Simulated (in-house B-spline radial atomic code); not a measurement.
# Tm³²⁺: excited configurations

Wanted: excitation energies of Tm³²⁺ as differences of total energies (ΔSCF).

The numbers are computed with in-house B-spline radial atomic code version 1 (non-relativistic Hartree-Fock, average of configuration, point nucleus, basis-set limit), except any that are marked as measured or tabulated.

## Step 1: What is computed

| Item | Value |
| --- | --- |
| element | thulium (Z = 69) |
| charge | +32 |
| electrons | 37 |
| configuration | [Kr] 4d1 |
| Hamiltonian | non-relativistic |
| nucleus | point |

Outer shells as boxes (Hund's rule):

[Kr] 4d1
```
[Kr] core
4d [↑ ][  ][  ][  ][  ]
```

The boxes draw the filling by Hund's rule, which heavy ions in jj coupling don't follow; these runs average over all states of the configuration.

Settings of the run:

```ini
Z = 69
electrons = 37.0
configuration = [Kr] 4d1
hamiltonian = nr
method = hf
spin_polarised = False
```

From the earlier run of the reference: total energy -12393.135817 hartree. Levels, eight at most:

```
orbital  occupation  energy (eV)  <r> (bohr)
     2s           2     -10369.0     0.09300
     2p           6     -9946.94     0.07887
     3s           2     -3294.58      0.2345
     3p           6     -3103.78      0.2244
     3d          10     -2754.48      0.1980
     4s           2     -1473.33      0.4779
     4p           6     -1384.39      0.4779
     4d           1     -1249.28      0.4695
```

## Step 2: Run with [Ar] 3d10 4s2 4p5 6p2

Settings of the run:

```ini
Z = 69
electrons = 37.0
configuration = [Ar] 3d10 4s2 4p5 6p2
hamiltonian = nr
method = hf
spin_polarised = False
```

Results of the run (chosen fields of its result record, rounded):

```text
status: converged
scf [iteration, energy, orbital gradient]:
  - [1, -12212.6667221, 7.83]
  - [2, -12329.9265968, 1.42]
  - [3, -12333.2651326, 0.579]
  - [4, -12333.8447131, 0.238]
  - [5, -12333.9611492, 0.0398]
  - [6, -12333.9648479, 0.000454]
  - [7, -12333.9648482, 1.82e-05]
  - [8, -12333.9648482, 5.17e-07]
energy [hartree]: {"total": -12333.9648482, "kinetic": 12333.9649481, "nuclear": -27443.657484, "coulomb": 2993.26552912, "exact_exchange": -217.537841436}
orbitals [hartree, bohr; first row names the columns]:
  - ["name", "occ", "eps", "<r>"]
  - ["1s", 2.0, -2091.7295, 0.021968]
  - ["2s", 2.0, -383.87185, 0.092976]
  - ["2p", 6.0, -368.38917, 0.078845]
  - ["3s", 2.0, -123.51834, 0.23407]
  - ["3p", 6.0, -116.52148, 0.22418]
  - ["3d", 10.0, -103.75793, 0.19748]
  - ["4s", 2.0, -55.726442, 0.47365]
  - ["4p", 5.0, -52.576608, 0.47244]
  - ["6p", 2.0, -19.309344, 1.2651]
sum_r [bohr^k]: {"-1": 397.7342, "1": 10.33071, "2": 6.326205}
energy_minus_base [hartree]: 59.1709689
```

Run time: 0.07 s. Hardware: 1 thread, shared host.

energy_minus_base is the energy less that of the reference run.

## Step 3: The excitation energies

| net move | configuration | energy above the reference (eV) | largest <r> (bohr) |
| --- | --- | --- | --- |
| 4d, 4p → 2×6p | [Ar] 3d10 4s2 4p5 6p2 | 1610.12 | 1.27 |

The promotion costs 1610.12 eV. 1 of them lies more than 2 % above the ionisation threshold that Koopmans' theorem gives (1249.28 eV), where such states can decay by emitting an electron. Two partly filled shells share a symmetry and can mix in the average, which may lower the energy, for: 4d, 4p → 2×6p. These are averages over configurations, without correlation, not spectroscopic levels.
